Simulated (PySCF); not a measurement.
# RuO4: NMR shieldings, spin-spin couplings, relativistic core levels, part 2 of 2

PySCF 2.14.0. Atoms count from 0.

## 7. Spin-spin couplings: PBE0/pcJ-1 Ru:dyall-v2z, non-relativistic

What the job is given:

```
{"job": {"kind": "hj", "xc": "PBE0", "basis": {"default": "pcJ-1", "Ru": "dyall-v2z"}, "rel": "nr", "atoms": [1]}, "charge": 0, "multiplicity": 1}
O      0.556796    -1.153581     1.062336
Ru     0.041432    -0.014512    -0.034465
O     -0.717127     1.226382     0.772772
O      1.351149     0.584683    -0.867301
O     -1.024204    -0.715454    -1.102810
```

With the program's defaults for keys left out, this is: PBE0/pcJ-1 Ru:dyall-v2z indirect spin-spin coupling, non-relativistic, Gaussian nuclei, gas phase.

The program printed:

```text
non-relativistic SCF
coarse grid: 28808 points
cycle   1  E = -4739.3986264824  dE = -7.654e+01  |g| = 7.078e+00  |ddm| = 2.820e+00
cycle   2  E = -4718.3575925877  dE =  2.104e+01  |g| = 1.459e+01  |ddm| = 1.044e+01
cycle   3  E = -4743.2525003061  dE = -2.489e+01  |g| = 2.063e+00  |ddm| = 8.937e+00
cycle   4  E = -4740.8844711498  dE =  2.368e+00  |g| = 3.633e+00  |ddm| = 2.195e+00
cycle   5  E = -4743.6022324817  dE = -2.718e+00  |g| = 1.291e+00  |ddm| = 1.908e+00
cycle   6  E = -4743.8361720097  dE = -2.339e-01  |g| = 4.315e-01  |ddm| = 6.089e-01
cycle   7  E = -4743.7978918470  dE =  3.828e-02  |g| = 6.189e-01  |ddm| = 4.374e-01
cycle   8  E = -4743.8690836430  dE = -7.119e-02  |g| = 5.831e-02  |ddm| = 2.796e-01
cycle   9  E = -4743.8688261511  dE =  2.575e-04  |g| = 6.954e-02  |ddm| = 4.850e-02
cycle  10  E = -4743.8696803399  dE = -8.542e-04  |g| = 1.957e-02  |ddm| = 2.912e-02
cycle  11  E = -4743.8697482253  dE = -6.789e-05  |g| = 4.881e-03  |ddm| = 6.893e-03
cycle  12  E = -4743.8697525457  dE = -4.320e-06  |g| = 6.967e-04  |ddm| = 2.374e-03
final grid: 59056 points
cycle  13  E = -4743.8696868166  dE =  1.438e-06  |g| = 2.911e-03  |ddm| = 1.796e-03
cycle  14  E = -4743.8696547622  dE =  3.205e-05  |g| = 1.326e-02  |ddm| = 7.286e-03
cycle  15  E = -4743.8696884414  dE = -3.368e-05  |g| = 1.727e-04  |ddm| = 5.964e-03
cycle  16  E = -4743.8696884391  dE =  2.312e-09  |g| = 2.177e-04  |ddm| = 1.329e-04
cycle  17  E = -4743.8696884453  dE = -6.227e-09  |g| = 3.537e-05  |ddm| = 7.910e-05
converged SCF energy = -4743.8696884453
two-component SCF
cycle   1  E = -4743.8696884453  dE = -4.744e+03  |FDS-SDF| = 3.537e-05
cycle   2  E = -4743.8696884446  dE =  6.712e-10  |FDS-SDF| = 8.214e-05
converged, E = -4743.8696884446

Indirect spin-spin couplings
  i        j     bonds      J/Hz   K/1e19 T2/J   anisotropy/Hz
  1 101Ru   0  17O    1       29.78      354.58       113.9
  1 101Ru   2  17O    1       29.73      353.92       113.9
  1 101Ru   3  17O    1       29.66      353.17       114.0
  1 101Ru   4  17O    1       29.65      352.95       114.0
```

It took 71 s on 1 thread of Intel Xeon Platinum 8375C at 2.90GHz, shared host; peak memory 1 GiB.

## 8. NMR shieldings: PBE0/pcJ-1 Ru:dyall-v2z, spin-free

What the job is given:

```
{"job": {"kind": "hnmr", "xc": "PBE0", "basis": {"default": "pcJ-1", "Ru": "dyall-v2z"}, "rel": "sf"}, "charge": 0, "multiplicity": 1}
O      0.556796    -1.153581     1.062336
Ru     0.041432    -0.014512    -0.034465
O     -0.717127     1.226382     0.772772
O      1.351149     0.584683    -0.867301
O     -1.024204    -0.715454    -1.102810
```

Level: PBE0/pcJ-1 Ru:dyall-v2z GIAO NMR shielding, spin-free X2C, Gaussian nuclei, gas phase.

The program printed:

```text
spin-free SCF
coarse grid: 28808 points
cycle   1  E = -4826.8471702116  dE =  3.953e+00  |g| = 4.568e+00  |ddm| = 2.484e+00
cycle   2  E = -4806.8385863526  dE =  2.001e+01  |g| = 1.363e+01  |ddm| = 1.027e+01
cycle   3  E = -4825.4046977701  dE = -1.857e+01  |g| = 6.058e+00  |ddm| = 7.482e+00
cycle   4  E = -4825.9690991901  dE = -5.644e-01  |g| = 4.518e+00  |ddm| = 2.689e+00
cycle   5  E = -4829.8743930478  dE = -3.905e+00  |g| = 2.407e+00  |ddm| = 2.392e+00
cycle   6  E = -4830.7990421816  dE = -9.246e-01  |g| = 5.111e-01  |ddm| = 8.388e-01
cycle   7  E = -4830.5169444072  dE =  2.821e-01  |g| = 1.318e+00  |ddm| = 7.612e-01
cycle   8  E = -4830.8458139655  dE = -3.289e-01  |g| = 1.284e-01  |ddm| = 5.912e-01
cycle   9  E = -4830.8420862645  dE =  3.728e-03  |g| = 1.913e-01  |ddm| = 1.442e-01
cycle  10  E = -4830.8490357037  dE = -6.949e-03  |g| = 1.180e-02  |ddm| = 8.428e-02
cycle  11  E = -4830.8490509865  dE = -1.528e-05  |g| = 5.258e-03  |ddm| = 5.436e-03
cycle  12  E = -4830.8490556997  dE = -4.713e-06  |g| = 1.993e-03  |ddm| = 2.384e-03
final grid: 59056 points
cycle  13  E = -4830.8486904649  dE =  1.238e-05  |g| = 8.921e-03  |ddm| = 4.755e-03
cycle  14  E = -4830.8484421591  dE =  2.483e-04  |g| = 3.819e-02  |ddm| = 2.009e-02
cycle  15  E = -4830.8487042569  dE = -2.621e-04  |g| = 1.534e-03  |ddm| = 1.649e-02
cycle  16  E = -4830.8487045748  dE = -3.179e-07  |g| = 5.166e-04  |ddm| = 7.329e-04
cycle  17  E = -4830.8487046130  dE = -3.825e-08  |g| = 7.788e-05  |ddm| = 1.969e-04
cycle  18  E = -4830.8487046134  dE = -3.492e-10  |g| = 5.314e-05  |ddm| = 4.553e-05
converged SCF energy = -4830.8487046134
check of the scalar solution
cycle   1  E = -4830.8487046134  dE = -4.831e+03  |FDS-SDF| = 5.314e-05
cycle   2  E = -4830.8487046102  dE =  3.192e-09  |FDS-SDF| = 1.453e-04
cycle   3  E = -4830.8487046139  dE = -3.728e-09  |FDS-SDF| = 4.089e-06
converged, E = -4830.8487046139

Field gradients (au) and densities at the nuclei (bohr^-3)
atom        Vxx        Vyy        Vzz        centre      nuclear mean
  0 O     -0.2732    -0.2745     0.5477        311.956        311.946
  1 Ru     0.0004     0.0091    -0.0095     108412.799     106424.494
  2 O     -0.2730    -0.2748     0.5478        311.956        311.946
  3 O     -0.2734    -0.2750     0.5484        311.956        311.946
  4 O     -0.2737    -0.2745     0.5481        311.956        311.945
without picture change
  1 Ru                          -0.0101                    215534.098

Core orbital energies (eV)
atom   shell        mean    spread
  1 Ru 1s       -21993.804   0.000
  1 Ru 2s        -3190.407   0.000
  1 Ru 3s         -577.901   0.000
  1 Ru 4s          -89.135   0.000
  1 Ru 2p        -2857.521   0.000
  1 Ru 3p         -467.594   0.000
  1 Ru 4p          -57.824   0.001
  1 Ru 3d         -289.784   0.002

Shielding tensors (ppm)
atom      isotropic    diamagn.    paramagn.     s11        s22        s33       span
  0 O      -871.32      401.93    -1273.25   -1214.71    -700.43    -698.83     515.88
  1 Ru    -2344.84     4289.19    -6634.03   -2348.76   -2344.59   -2341.18       7.58
  2 O      -871.89      401.97    -1273.86   -1215.06    -701.37    -699.24     515.82
  3 O      -872.75      401.89    -1274.65   -1215.72    -702.32    -700.22     515.50
  4 O      -873.14      401.94    -1275.08   -1215.75    -702.45    -701.22     514.53
```

It took 39 s on 1 thread of Intel Xeon Platinum 8375C at 2.90GHz, shared host; peak memory 1.1 GiB.

## 9. Spin-spin couplings: PBE0/pcJ-1 Ru:dyall-v2z, spin-free

What the job is given:

```
{"job": {"kind": "hj", "xc": "PBE0", "basis": {"default": "pcJ-1", "Ru": "dyall-v2z"}, "rel": "sf", "atoms": [1]}, "charge": 0, "multiplicity": 1}
O      0.556796    -1.153581     1.062336
Ru     0.041432    -0.014512    -0.034465
O     -0.717127     1.226382     0.772772
O      1.351149     0.584683    -0.867301
O     -1.024204    -0.715454    -1.102810
```

Method: PBE0/pcJ-1 Ru:dyall-v2z indirect spin-spin coupling, X2C without spin-orbit coupling, Gaussian nuclei, gas phase.

The program printed:

```text
spin-free SCF
coarse grid: 28808 points
cycle   1  E = -4826.8471702116  dE =  3.953e+00  |g| = 4.568e+00  |ddm| = 2.484e+00
cycle   2  E = -4806.8385863526  dE =  2.001e+01  |g| = 1.363e+01  |ddm| = 1.027e+01
cycle   3  E = -4825.4046977701  dE = -1.857e+01  |g| = 6.058e+00  |ddm| = 7.482e+00
cycle   4  E = -4825.9690991901  dE = -5.644e-01  |g| = 4.518e+00  |ddm| = 2.689e+00
cycle   5  E = -4829.8743930478  dE = -3.905e+00  |g| = 2.407e+00  |ddm| = 2.392e+00
cycle   6  E = -4830.7990421816  dE = -9.246e-01  |g| = 5.111e-01  |ddm| = 8.388e-01
cycle   7  E = -4830.5169444072  dE =  2.821e-01  |g| = 1.318e+00  |ddm| = 7.612e-01
cycle   8  E = -4830.8458139655  dE = -3.289e-01  |g| = 1.284e-01  |ddm| = 5.912e-01
cycle   9  E = -4830.8420862645  dE =  3.728e-03  |g| = 1.913e-01  |ddm| = 1.442e-01
cycle  10  E = -4830.8490357037  dE = -6.949e-03  |g| = 1.180e-02  |ddm| = 8.428e-02
cycle  11  E = -4830.8490509865  dE = -1.528e-05  |g| = 5.258e-03  |ddm| = 5.436e-03
cycle  12  E = -4830.8490556997  dE = -4.713e-06  |g| = 1.993e-03  |ddm| = 2.384e-03
final grid: 59056 points
cycle  13  E = -4830.8486904649  dE =  1.238e-05  |g| = 8.921e-03  |ddm| = 4.755e-03
cycle  14  E = -4830.8484421591  dE =  2.483e-04  |g| = 3.819e-02  |ddm| = 2.009e-02
cycle  15  E = -4830.8487042569  dE = -2.621e-04  |g| = 1.534e-03  |ddm| = 1.649e-02
cycle  16  E = -4830.8487045748  dE = -3.179e-07  |g| = 5.166e-04  |ddm| = 7.329e-04
cycle  17  E = -4830.8487046130  dE = -3.825e-08  |g| = 7.788e-05  |ddm| = 1.969e-04
cycle  18  E = -4830.8487046134  dE = -3.492e-10  |g| = 5.314e-05  |ddm| = 4.553e-05
converged SCF energy = -4830.8487046134
two-component SCF
cycle   1  E = -4830.8487046165  dE = -4.831e+03  |FDS-SDF| = 5.314e-05
cycle   2  E = -4830.8487046133  dE =  3.157e-09  |FDS-SDF| = 1.453e-04
cycle   3  E = -4830.8487046170  dE = -3.686e-09  |FDS-SDF| = 4.088e-06
converged, E = -4830.8487046170

Indirect spin-spin couplings
  i        j     bonds      J/Hz   K/1e19 T2/J   anisotropy/Hz
  1 101Ru   0  17O    1       31.74      377.89       126.8
  1 101Ru   2  17O    1       31.68      377.13       126.8
  1 101Ru   3  17O    1       31.60      376.25       126.9
  1 101Ru   4  17O    1       31.58      376.03       126.8
```

Run time: 84 s. Hardware: 1 thread of Intel Xeon Platinum 8375C at 2.90GHz, shared host; peak memory 1 GiB.

## 10. Shieldings side by side

| run | Ru1 | O4 | O3 | O2 | O0 | time |
| --- | --- | --- | --- | --- | --- | --- |
| step 3, PBE0/pcJ-1 Ru:dyall-v2z, spin–orbit | -1828.4 | -859.0 | -858.7 | -857.8 | -857.3 | 3 min |
| step 6, PBE0/pcJ-1 Ru:dyall-v2z, non-relativistic | -2461.8 | -960.3 | -959.9 | -958.9 | -958.3 | 32 s |
| step 8, PBE0/pcJ-1 Ru:dyall-v2z, spin-free | -2344.8 | -873.1 | -872.8 | -871.9 | -871.3 | 39 s |

## 11. Summary of results

The summary covers parts 1 to 2.

| quantity | value |
| --- | --- |
| point group | Td |
| rotational constants (main isotopes) | 4.28, 4.28, 4.28 GHz |
| energy from spin-orbit coupling (step 3, PBE0/pcJ-1 Ru:dyall-v2z, spin–orbit) | -0.3571 Eh |
| shieldings (step 3, PBE0/pcJ-1 Ru:dyall-v2z, spin–orbit) | O0 -857.3, Ru1 -1828.4, O2 -857.8, O3 -858.7, O4 -859.0 ppm |
| surface potential, least and greatest | -0.28 V and 1.97 V |
| energy from spin-orbit coupling (step 4, PBE0/pcJ-1 Ru:dyall-v2z, spin–orbit) | -0.3571 Eh |
| largest reduced coupling (step 4, PBE0/pcJ-1 Ru:dyall-v2z, spin–orbit) | Ru1–O0: J = 31.6 Hz, K = 377·10¹⁹ T²/J |
| Ru1 3d5/2 binding energy (step 5, PBE0/pcJ-1 Ru:dyall-v2z, spin–orbit) | 294.8 eV, 3d3/2 299.1 eV |
| energy from spin-orbit coupling (step 5, PBE0/pcJ-1 Ru:dyall-v2z, spin–orbit) | -0.3571 Eh |
| shieldings (step 6, PBE0/pcJ-1 Ru:dyall-v2z, non-relativistic) | O0 -958.3, Ru1 -2461.8, O2 -958.9, O3 -959.9, O4 -960.3 ppm |
| largest reduced coupling (step 7, PBE0/pcJ-1 Ru:dyall-v2z, non-relativistic) | Ru1–O0: J = 29.8 Hz, K = 355·10¹⁹ T²/J |
| shieldings (step 8, PBE0/pcJ-1 Ru:dyall-v2z, spin-free) | O0 -871.3, Ru1 -2344.8, O2 -871.9, O3 -872.8, O4 -873.1 ppm |
| largest reduced coupling (step 9, PBE0/pcJ-1 Ru:dyall-v2z, spin-free) | Ru1–O0: J = 31.7 Hz, K = 378·10¹⁹ T²/J |

**Reading.** Over 4 steps the energy fell by 0.259 eV; of the close pairs, Ru1–O4 changed most, 1.608 to 1.664 Å. Ru1 moves most between the runs, by 633 ppm; the labels say what changes from run to run.
